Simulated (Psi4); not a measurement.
# UMP3/def2-SVPD run of GeH2ClO (SMILES [O][GeH2][Cl])

Aim: the vertical electron affinity of GeH2ClO at UMP3/def2-SVPD, from 2 runs. 

The calculation is run with Psi4 1.11.

1 further run of the same task is left out (set aside as unsound or not needed).

## 1. The molecule

GeH2ClO: 5 atoms, total charge 0, spin state doublet. As SMILES, `[O][GeH2][Cl]`. Geometry: relaxed at PBE0-D4/def2-TZVP.

Bond lengths: O1–Ge2 1.781 Å, Ge2–Cl3 2.144 Å, Ge2–H4 1.531 Å, Ge2–H5 1.531 Å. Angles: O1–Ge2–Cl3 110.8°, O1–Ge2–H4 106.5°, O1–Ge2–H5 106.5°, Cl3–Ge2–H4 108.2°, Cl3–Ge2–H5 108.2°, H4–Ge2–H5 116.7°.

## 2. A single-point energy at UMP3/def2-SVPD

clgeh2o.xyz reads:

```xyz
5
ClGeH2O
O     -0.272400    -0.591800     1.625500
Ge     0.123700    -0.081200    -0.034500
Cl    -1.347100     1.290100    -0.778900
H      0.081000    -1.343800    -0.899000
H      1.464600     0.653000     0.045400
```

calc.py reads:

```python
import psi4

psi4.set_memory(2200000000)
psi4.set_num_threads(1)
psi4.set_output_file('output.dat', False)

with open('clgeh2o.xyz') as f:
    atoms = ''.join(f.readlines()[2:])
mol = psi4.geometry('0 2\n' + atoms + 'symmetry c1')

psi4.set_options({
    'basis': 'def2-SVPD',
    'reference': 'uhf',
    'puream': True,
    'e_convergence': 1e-09,
    'd_convergence': 1e-08,
    'scf_type': 'pk',
    'num_frozen_docc': 15,
    'maxiter': 100,
    'mp_type': 'conv',
})

E = psi4.energy("mp3")
print(f'total energy {E:.8f} hartree = {E * 27.211386:.5f} eV')
```

Started as:

```sh
$ python calc.py
```

output.dat:

```text
Psi4 1.11 release

   => Loading Basis Set <=

    Name: DEF2-SVPD
    Role: ORBITAL
    Keyword: BASIS

         ---------------------------------------------------------
                                   SCF
                              UHF Reference
                        1 Threads,   2098 MiB Core
         ---------------------------------------------------------

  ==> Geometry <==

    Molecular point group: c1
    Full point group: C1

    Geometry (in Angstrom), charge = 0, multiplicity = 2:

       Center              X                  Y                   Z               Mass
    ------------   -----------------  -----------------  -----------------  -----------------
         O            0.048810567142    -0.819922816743     1.662127611679    15.994914619570
         GE           0.444910567142    -0.309322816743     0.002127611679    73.921177761000
         CL          -1.025889432858     1.061977183257    -0.742272388321    34.968852682000
         H            0.402210567142    -1.571922816743    -0.862372388321     1.007825032230
         H            1.785810567142     0.424877183257     0.082027611679     1.007825032230

  Running in c1 symmetry.

  Rotational constants: A =      0.47524  B =      0.11472  C =      0.09601 [cm^-1]
  Rotational constants: A =  14247.46904  B =   3439.12160  C =   2878.42385 [MHz]
  Nuclear repulsion =  264.047620248749411

  Charge       = 0
  Multiplicity = 2
  Electrons    = 59
  Nalpha       = 30
  Nbeta        = 29

  ==> Algorithm <==

  SCF Algorithm Type is PK.
  DIIS enabled.
  MOM disabled.
  Fractional occupation disabled.
  Guess Type is SAD.
  Energy threshold   = 1.00e-09
  Density threshold  = 1.00e-08
  Integral threshold = 1.00e-12

  ==> Primary Basis <==

  Basis Set: DEF2-SVPD
    Blend: DEF2-SVPD
    Number of shells: 42
    Number of basis functions: 104
    Number of Cartesian functions: 112
    Spherical Harmonics?: true
    Max angular momentum: 2

  ==> Integral Setup <==

  Using in-core PK algorithm.
   Calculation information:
      Number of atoms:                   5
      Number of AO shells:              42
      Number of primitives:             80
      Number of atomic orbitals:       112
      Number of basis functions:       104

      Integral cutoff                 1.00e-12
      Number of threads:                 1

  Performing in-core PK
  Using 29817060 doubles for integral storage.
  We computed 384081 shell quartets total.
  Whereas there are 408156 unique shell quartets.

  ==> DiskJK: Disk-Based J/K Matrices <==

    J tasked:                  Yes
    K tasked:                  Yes
    wK tasked:                  No
    Memory [MiB]:             1573
    Schwarz Cutoff:          1E-12

  Minimum eigenvalue in the overlap matrix is 8.7076460937E-04.
  Reciprocal condition number of the overlap matrix is 1.2950360922E-04.
    Using symmetric orthogonalization.

  ==> Pre-Iterations <==

  SCF Guess: Superposition of Atomic Densities via on-the-fly atomic UHF (no occupation information).

   -------------------------
    Irrep   Nso     Nmo
   -------------------------
     A        104     104
   -------------------------
    Total     104     104
   -------------------------

  ==> Iterations <==

                        Total Energy        Delta E     RMS |[F,P]|

   @UHF iter SAD: -2605.93454376237014   -2.60593e+03   0.00000e+00
   @UHF iter   1: -2609.18781216449361   -3.25327e+00   2.05429e-02 DIIS/ADIIS
   @UHF iter   2: -2609.76435203091341   -5.76540e-01   1.68886e-02 DIIS/ADIIS
   @UHF iter   3: -2610.39713333844475   -6.32781e-01   1.36730e-03 DIIS/ADIIS
   @UHF iter   4: -2610.43397205283782   -3.68387e-02   7.43295e-04 DIIS/ADIIS
   @UHF iter   5: -2610.44271267702925   -8.74062e-03   3.70374e-04 DIIS/ADIIS
   @UHF iter   6: -2610.44440324577454   -1.69057e-03   9.90574e-05 DIIS
   @UHF iter   7: -2610.44458415803183   -1.80912e-04   5.18485e-05 DIIS
   @UHF iter   8: -2610.44464072753590   -5.65695e-05   2.74355e-05 DIIS
   @UHF iter   9: -2610.44465783426358   -1.71067e-05   1.03945e-05 DIIS
   @UHF iter  10: -2610.44465991325387   -2.07899e-06   3.17873e-06 DIIS
   @UHF iter  11: -2610.44466014669024   -2.33436e-07   1.04516e-06 DIIS
   @UHF iter  12: -2610.44466016816978   -2.14795e-08   4.00024e-07 DIIS
   @UHF iter  13: -2610.44466017106288   -2.89310e-09   1.47347e-07 DIIS
   @UHF iter  14: -2610.44466017157947   -5.16593e-10   6.11202e-08 DIIS
   @UHF iter  15: -2610.44466017166769   -8.82210e-11   1.81911e-08 DIIS
   @UHF iter  16: -2610.44466017167269   -5.00222e-12   9.43236e-09 DIIS
  Energy and wave function converged.

  ==> Post-Iterations <==

   @Spin Contamination Metric:   8.601938678E-03
   @S^2 Expected:                7.500000000E-01
   @S^2 Observed:                7.586019387E-01
   @S   Expected:                5.000000000E-01
   @S   Observed:                5.000000000E-01

    Orbital Energies [Eh]
    ---------------------

    Alpha Occupied:

       1A   -405.276010     2A   -104.807283     3A    -52.199437
       4A    -46.301456     5A    -46.300931     6A    -46.300508
       7A    -20.636831     8A    -10.568232     9A     -8.042776
      10A     -8.040274    11A     -8.040236    12A     -7.257925
      13A     -5.237807    14A     -5.236336    15A     -5.234512
      16A     -1.717938    17A     -1.713779    18A     -1.709546
      19A     -1.706950    20A     -1.706541    21A     -1.341561
      22A     -1.096748    23A     -0.747643    24A     -0.674267
      25A     -0.589608    26A     -0.584233    27A     -0.535282
      28A     -0.509938    29A     -0.473890    30A     -0.461088

    Alpha Virtual:

      31A      0.071641    32A      0.090236    33A      0.097553
      34A      0.121106    35A      0.134755    36A      0.145501
      37A      0.157737    38A      0.163007    39A      0.199078
      40A      0.204590    41A      0.213668    42A      0.219369
      43A      0.248210    44A      0.270522    45A      0.278353
      46A      0.283882    47A      0.291826    48A      0.305804
      49A      0.341845    50A      0.360338    51A      0.362752
      52A      0.402657    53A      0.408790    54A      0.436344
      55A      0.440667    56A      0.448852    57A      0.462283
      58A      0.488326    59A      0.505210    60A      0.557823
      61A      0.622291    62A      0.643365    63A      0.670516
      64A      0.679479    65A      0.714765    66A      0.752845
      67A      0.767493    68A      0.833345    69A      0.857588
      70A      0.888183    71A      0.902538    72A      0.917845
      73A      0.957136    74A      1.056371    75A      1.181771
      76A      1.204674    77A      1.244691    78A      1.244707
      79A      1.279546    80A      1.287561    81A      1.372877
      82A      1.399280    83A      1.416095    84A      1.447048
      85A      1.522013    86A      1.598261    87A      1.736085
      88A      1.901742    89A      1.913240    90A      2.018127
      91A      2.057202    92A      2.059030    93A      2.225611
      94A      2.330152    95A      2.796167    96A      2.928621
      97A      2.946531    98A      3.004456    99A      3.054538
     100A      3.108088   101A      3.110210   102A      3.134354
     103A      3.196604   104A      3.463560

    Beta Occupied:

       1A   -405.276309     2A   -104.807409     3A    -52.199397
       4A    -46.301517     5A    -46.300943     6A    -46.300371
       7A    -20.595749     8A    -10.568369     9A     -8.043092
      10A     -8.040466    11A     -8.040351    12A     -7.258300
      13A     -5.238106    14A     -5.236779    15A     -5.234404
      16A     -1.716876    17A     -1.714088    18A     -1.708764
      19A     -1.706648    20A     -1.705407    21A     -1.183759
      22A     -1.095586    23A     -0.734998    24A     -0.558535
      25A     -0.549058    26A     -0.544786    27A     -0.488115
      28A     -0.470294    29A     -0.461546

    Beta Virtual:

      30A      0.042753    31A      0.071992    32A      0.091765
      33A      0.099140    34A      0.122492    35A      0.135048
      36A      0.146211    37A      0.165859    38A      0.173502
      39A      0.206280    40A      0.213913    41A      0.218632
      42A      0.248372    43A      0.252408    44A      0.272393
      45A      0.279907    46A      0.284349    47A      0.293369
      48A      0.316712    49A      0.344954    50A      0.364761
      51A      0.365927    52A      0.405437    53A      0.408955
      54A      0.438697    55A      0.449625    56A      0.453298
      57A      0.463250    58A      0.498108    59A      0.507300
      60A      0.561514    61A      0.631164    62A      0.642712
      63A      0.686006    64A      0.693743    65A      0.713891
      66A      0.760317    67A      0.769006    68A      0.835259
      69A      0.858542    70A      0.902513    71A      0.913608
      72A      0.920559    73A      0.965212    74A      1.056756
      75A      1.185121    76A      1.208380    77A      1.244548
      78A      1.245080    79A      1.282151    80A      1.289972
      81A      1.377003    82A      1.399593    83A      1.427028
      84A      1.538727    85A      1.579286    86A      1.630475
      87A      1.737985    88A      1.905642    89A      1.924986
      90A      2.029247    91A      2.062768    92A      2.067418
      93A      2.228317    94A      2.333515    95A      2.807735
      96A      2.927567    97A      2.946616    98A      3.005498
      99A      3.061001   100A      3.213558   101A      3.221174
     102A      3.223834   103A      3.238743   104A      3.501148

    Final Occupation by Irrep:
              A
    DOCC [    29 ]
    SOCC [     1 ]
    NA   [    30 ]
    NB   [    29 ]

  @UHF Final Energy: -2610.44466017167269

   => Energetics <=

    Nuclear Repulsion Energy =            264.0476202487494106
    One-Electron Energy =               -4159.8549757090468120
    Two-Electron Energy =                1285.3626952886249910
    Total Energy =                      -2610.4446601716726946

  UHF NO Occupations:
  HONO-2 :   28  A 1.9989367
  HONO-1 :   29  A 1.9979929
  HONO-0 :   30  A 1.0000000
  LUNO+0 :   31  A 0.0020071
  LUNO+1 :   32  A 0.0010633
  LUNO+2 :   33  A 0.0008074
  LUNO+3 :   34  A 0.0003792

Computation Completed

Properties will be evaluated at   0.000000,   0.000000,   0.000000 [a0]

Properties computed using the SCF density matrix

 Multipole Moments:

 ------------------------------------------------------------------------------------
     Multipole            Electronic (a.u.)      Nuclear  (a.u.)        Total (a.u.)
 ------------------------------------------------------------------------------------

 L = 1.  Multiply by 2.5417464519 to convert [e a0] to [Debye]
 Dipole X            :          1.9013064           -1.1800896            0.7212167
 Dipole Y            :         -1.1082821            0.8482108           -0.2600714
 Dipole Z            :         -0.4430075           -0.0640067           -0.5070142
 Magnitude           :                                                    0.9191595

 ------------------------------------------------------------------------------------

	total time  =          5 seconds =       0.08 minutes
 MINTS: Wrapper to libmints.

   Calculation information:
      Number of threads:                 1
      Number of atoms:                   5
      Number of AO shells:              42
      Number of SO shells:              42
      Number of primitives:             80
      Number of atomic orbitals:       112
      Number of basis functions:       104

      Number of irreps:                  1
      Integral cutoff                 1.00e-12
      Number of functions per irrep: [ 104 ]

 OEINTS: Overlap, kinetic, potential, dipole, and quadrupole integrals
         stored in file 35.

      Computing two-electron integrals...done
      Computed 13960596 non-zero two-electron integrals.
        Stored in file 33.

  Module OCC Options:
  ----------------------------------------------------------------------------
  ACTIVE                        => (empty)
  BASIS_RELATIVISTIC            => (empty)
  BENCH                         => (empty)
  CACHELEVEL                    => (empty)
  CCL_ENERGY                    => (empty)
  CC_MAXITER                    => (empty)
  CC_TYPE                       => (empty)
  CEPA_OS_SCALE                 => (empty)
  CEPA_SOS_SCALE                => (empty)
  CEPA_SS_SCALE                 => (empty)
  CEPA_TYPE                     => (empty)
  CI_TYPE                       => (empty)
  CUBEPROP_BASIS_FUNCTIONS      => (empty)
  CUBEPROP_FILEPATH             => (empty)
  CUBEPROP_ISOCONTOUR_THRESHOLD => (empty)
  CUBEPROP_ORBITALS             => (empty)
  CUBEPROP_TASKS                => (empty)
  CUBIC_BASIS_TOLERANCE         => (empty)
  CUBIC_BLOCK_MAX_POINTS        => (empty)
  CUBIC_GRID_OVERAGE            => (empty)
  CUBIC_GRID_SPACING            => (empty)
  CUTOFF                        => (empty)
  DDX                           => (empty)
  DEBUG                         => (empty)
  DERTYPE                       => (empty)
  DF_BASIS_CC                   => (empty)
  DIE_IF_NOT_CONVERGED          => (empty)
  DIIS_MAX_VECS                 => (empty)
  DIIS_MIN_VECS                 => (empty)
  DKH_ORDER                     => (empty)
  DOCC                          => (empty)
  DO_DIIS                       => (empty)
  DO_LEVEL_SHIFT                => (empty)
  DO_SCS                        => (empty)
  DO_SOS                        => (empty)
  E3_SCALE                      => (empty)
  EA_POLES                      => (empty)
  EKT_EA                        => (empty)
  EKT_IP                        => (empty)
  EP_EA_POLES                   => (empty)
  EP_IP_POLES                   => (empty)
  EP_MAXITER                    => (empty)
  EXTERNAL_POTENTIAL_SYMMETRY   => (empty)
  E_CONVERGENCE                 => 1e-09           !
  FREEZE_CORE                   => (empty)
  FREEZE_CORE_POLICY            => (empty)
  FROZEN_DOCC                   => (empty)
  FROZEN_UOCC                   => (empty)
  INTEGRAL_PACKAGE              => (empty)
  IP_POLES                      => (empty)
  LEVEL_SHIFT                   => (empty)
  LITERAL_CFOUR                 => (empty)
  LS_THC_BASIS_TOLERANCE        => (empty)
  LS_THC_DF                     => (empty)
  LS_THC_PRUNING_SCHEME         => (empty)
  LS_THC_RADIAL_POINTS          => (empty)
  LS_THC_SPHERICAL_POINTS       => (empty)
  LS_THC_S_EPSILON              => (empty)
  LS_THC_WEIGHTS_TOLERANCE      => (empty)
  MAT_NUM_COLUMN_PRINT          => (empty)
  MAX_MOGRAD_CONVERGENCE        => (empty)
  MAX_RADIAL_MOMENT             => (empty)
  MBIS_D_CONVERGENCE            => (empty)
  MBIS_MAXITER                  => (empty)
  MBIS_PRUNING_SCHEME           => (empty)
  MBIS_RADIAL_POINTS            => (empty)
  MBIS_SPHERICAL_POINTS         => (empty)
  MOGRAD_DAMPING                => (empty)
  MOLDEN_WITH_VIRTUAL           => (empty)
  MO_MAXITER                    => (empty)
  MO_READ                       => (empty)
  MO_STEP_MAX                   => (empty)
  MO_WRITE                      => (empty)
  MP2_OS_SCALE                  => (empty)
  MP2_SOS_SCALE                 => (empty)
  MP2_SOS_SCALE2                => (empty)
  MP2_SS_SCALE                  => (empty)
  MP2_TYPE                      => (empty)
  MP_TYPE                       => CONV            !
  NAT_ORBS                      => (empty)
  NUM_FROZEN_DOCC               => 15              !
  NUM_FROZEN_UOCC               => (empty)
  NUM_GPUS                      => (empty)
  OCC_ORBS_PRINT                => (empty)
  OEPROP                        => (empty)
  OPT_METHOD                    => (empty)
  ORBITAL_OPTIMIZER_PACKAGE     => (empty)
  ORB_OPT                       => FALSE           !
  ORB_RESP_SOLVER               => (empty)
  ORTH_TYPE                     => (empty)
  OS_SCALE                      => (empty)
  PARENT_SYMMETRY               => (empty)
  PCG_BETA_TYPE                 => (empty)
  PCG_CONVERGENCE               => (empty)
  PCG_MAXITER                   => (empty)
  PCM                           => (empty)
  PE                            => (empty)
  PRINT                         => (empty)
  PRINT_NOONS                   => (empty)
  PROPERTIES                    => (empty)
  PROPERTIES_ORIGIN             => (empty)
  PUREAM                        => TRUE            !
  QC_MODULE                     => (empty)
  RAS1                          => (empty)
  RAS2                          => (empty)
  RAS3                          => (empty)
  RAS4                          => (empty)
  RELATIVISTIC                  => (empty)
  RELAXED                       => (empty)
  REMP_A                        => (empty)
  RESTRICTED_DOCC               => (empty)
  RESTRICTED_UOCC               => (empty)
  RMS_MOGRAD_CONVERGENCE        => (empty)
  R_CONVERGENCE                 => (empty)
  SCF_TYPE                      => PK              !
  SCREENING                     => (empty)
  SCS_TYPE                      => (empty)
  SOCC                          => (empty)
  SOS_TYPE                      => (empty)
  SPIN_SCALE_TYPE               => NONE            !
  SS_SCALE                      => (empty)
  SYMMETRIZE                    => (empty)
  TPDM_ABCD_TYPE                => (empty)
  WFN                           => (empty)
  WFN_TYPE                      => OMP3            !
  WRITER_FILE_LABEL             => (empty)
  ZORA_BASIS_TOLERANCE          => (empty)
  ZORA_NR_DEBUG                 => (empty)
  ZORA_PRUNING_SCHEME           => (empty)
  ZORA_RADIAL_POINTS            => (empty)
  ZORA_SPHERICAL_POINTS         => (empty)

 ==============================================================================
 ==============================================================================
 ==============================================================================

                             MP3

 ==============================================================================
 ==============================================================================
 ==============================================================================

	MO spaces per irreps...

	IRREP   FC   AOCC  BOCC  AVIR    BVIR  FV
	==========================================
	   A    15    15    14    74     75     0
	==========================================

	Computing MP2 energy using SCF MOs (Canonical MP2)...
	==============================================================================
	Nuclear Repulsion Energy (a.u.)    :   264.04762024874941
	SCF Energy (a.u.)                  : -2610.44466017167269
	REF Energy (a.u.)                  : -2610.44466017167269
	Alpha-Alpha Contribution (a.u.)    :    -0.07944485097865
	Alpha-Beta Contribution (a.u.)     :    -0.37869960117337
	Beta-Beta Contribution (a.u.)      :    -0.06655029664409
	Scaled_SS Correlation Energy (a.u.):    -0.04866504920758
	Scaled_OS Correlation Energy (a.u.):    -0.45443952140804
	SCS-MP2 Total Energy (a.u.)        : -2610.94776474228820
	SOS-MP2 Total Energy (a.u.)        : -2610.93696965319805
	SCSN-MP2 Total Energy (a.u.)       : -2610.70161163148850
	SCS-MP2-VDW Total Energy (a.u.)    : -2611.00239323498590
	SOS-PI-MP2 Total Energy (a.u.)     : -2610.97483961331545
	MP2 Correlation Energy (a.u.)      :    -0.52469474879611
	MP2 Total Energy (a.u.)            : -2610.96935492046896
	==============================================================================

	Computing MP3 energy using SCF MOs (Canonical MP3)...
	==============================================================================
	Nuclear Repulsion Energy (a.u.)    :   264.04762024874941
	SCF Energy (a.u.)                  : -2610.44466017167269
	REF Energy (a.u.)                  : -2610.44466017167269
	Alpha-Alpha Contribution (a.u.)    :    -0.07449392578213
	Alpha-Beta Contribution (a.u.)     :    -0.40475101738280
	Beta-Beta Contribution (a.u.)      :    -0.06196603679449
	MP2.5 Correlation Energy (a.u.)    :    -0.53295286437788
	MP2.5 Total Energy (a.u.)          : -2610.97761303605057
	SCS-MP3 Total Energy (a.u.)        : -2610.95189380007923
	3rd Order Energy (a.u.)            :    -0.01651623116322
	MP3 Correlation Energy (a.u.)      :    -0.54121097995942
	MP3 Total Energy (a.u.)            : -2610.98587115163218
	==============================================================================

	total time  =         20 seconds =       0.33 minutes
```

The script printed:

```text
total energy -2610.98587115 hartree = -71048.54438 eV
```

Wall time 29 s (1 thread of Intel Xeon Platinum 8259CL at 2.50GHz (Skylake/Cascade Lake), shared host); peak memory 0.87 GiB.

(Part 1 of 2 ends here.)
